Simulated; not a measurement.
# Ru: one candidate structure

Where does Ru go from the start given, Bi type (C2/m, No. 12)?

Method: DFT PBE, scalar-relativistic, plane waves, PAW.

2 further runs of the same task are left out: 2 set aside as unsound or not needed.

## (1) Starting point

It takes space group C2/m (No. 12, monoclinic). Conventional cell: a = 5.058 Å, b = 4.632 Å, c = 2.502 Å, α = 90.00°, β = 110.41°, γ = 90.00°. Ru (site symmetry m) has 6 Ru at 2.39 to 2.51 Å as nearest neighbours.

Structure file:

```
CELL_PARAMETERS angstrom
2.52899 -2.31608 0.00000
2.52899 2.31608 0.00000
-0.87248 0.00000 2.34451
ATOMIC_POSITIONS crystal
Ru 0.25180 0.25180 0.14900
Ru 0.74820 0.74820 0.85100
```

This is candidate A: Bi type (C2/m, No. 12).

## (2) Probe: one point at the start (candidate A)

Input file input.yaml:

```yaml
crystal:
  lattice:
    - [2.52899489, -2.3160798814, 0.0]
    - [2.52899489, 2.3160798814, 0.0]
    - [-0.8724754932, 0.0, 2.3445135256]
  atoms:
    - { symbol: Ru, position: [0.2518, 0.2518, 0.149] }
    - { symbol: Ru, position: [0.7482, 0.7482, 0.851] }
basis:
  ecutwfc: 420
kpoints:
  mp_grid: { grid: [6, 6, 8] }
hamiltonian:
  xc: pbe
scf:
  occupations: { method: gaussian, width: 0.1 }
  lower_state_search: "off"
output:
  forces: true
  stress: true
  eigenvalues: true
```

The program printed, cut to the lines that bear on the results:

```text
Warning: RAYON_NUM_THREADS=1 ignored (pool sized by the plan → 1); use --threads N
[...]
Pseudopotentials: kind: paw
Pseudopotential: Ru, paw, valence charge 16, recommended cutoff 420 eV (normal), Ru.paw
Functional definition: PBE
[...]
Crystal: 2 atoms, lattice volume = 27.465 Å³
Basis set: ecut = 420 eV, 533 PW (Γ), exchange–correlation on 48×48×36 points (8 copies of the dense FFT grid, shifted against one another)
Bands: 20, of which v1, the nominal top of the filled ones, is band 16 counted from 1 (15 counted from 0)
Symmetry: 4 space group operations
Space group: C2/m (ITA 12), of the structure as read, at distance tolerance 3.0e-5 Å
k-points: 89 of 288
[...]
SCF converged after 6 iterations
Free energy (F): -11755.344057 eV
[...]
E sigma→0 (E₀):  -11755.336934 eV
Entropy (-TS):   -0.014246 eV (-7.123 meV/atom)
Fermi energy:    23.335499 eV
[...]
--- Forces (eV/Å), atoms counted from 1 ---
  atom   1  Ru    -0.11341084     0.00000000     0.49373574
  atom   2  Ru     0.11341084     0.00000000    -0.49373574
[...]
--- Stress (GPa, compression-positive) ---
       23.892870       0.000000      -3.052872
        0.000000      28.265086       0.000000
       -3.052871       0.000000      44.349492
  P = ⅓ Tr σ = 32.1691 GPa (321.691 kbar)
--- Band table (eV; the first three rows and the last of 89) ---
  k-point 0: bands = ["-49.7786", "-49.3824", "-20.2326", "-20.1629", "-19.0480", "-19.0369", "-19.0234", "-19.0018", "15.4386", "16.4563", "17.8538", "18.3470", "19.1811", "22.7242", "23.0748", "23.7217", "23.9194", "25.3117", "26.8529", "30.1763"]
[...]
```

It took 1.4 s on 1 thread of an x86-64 CPU, shared host; peak memory 0.34 GiB.

From the probe: pressure 32.2 GPa, largest force 0.51 eV/Å, gap on this mesh none (metal). Stress or forces are large, so a loose relaxation on a coarse mesh comes first.

(Continued in part 2 of 3.)
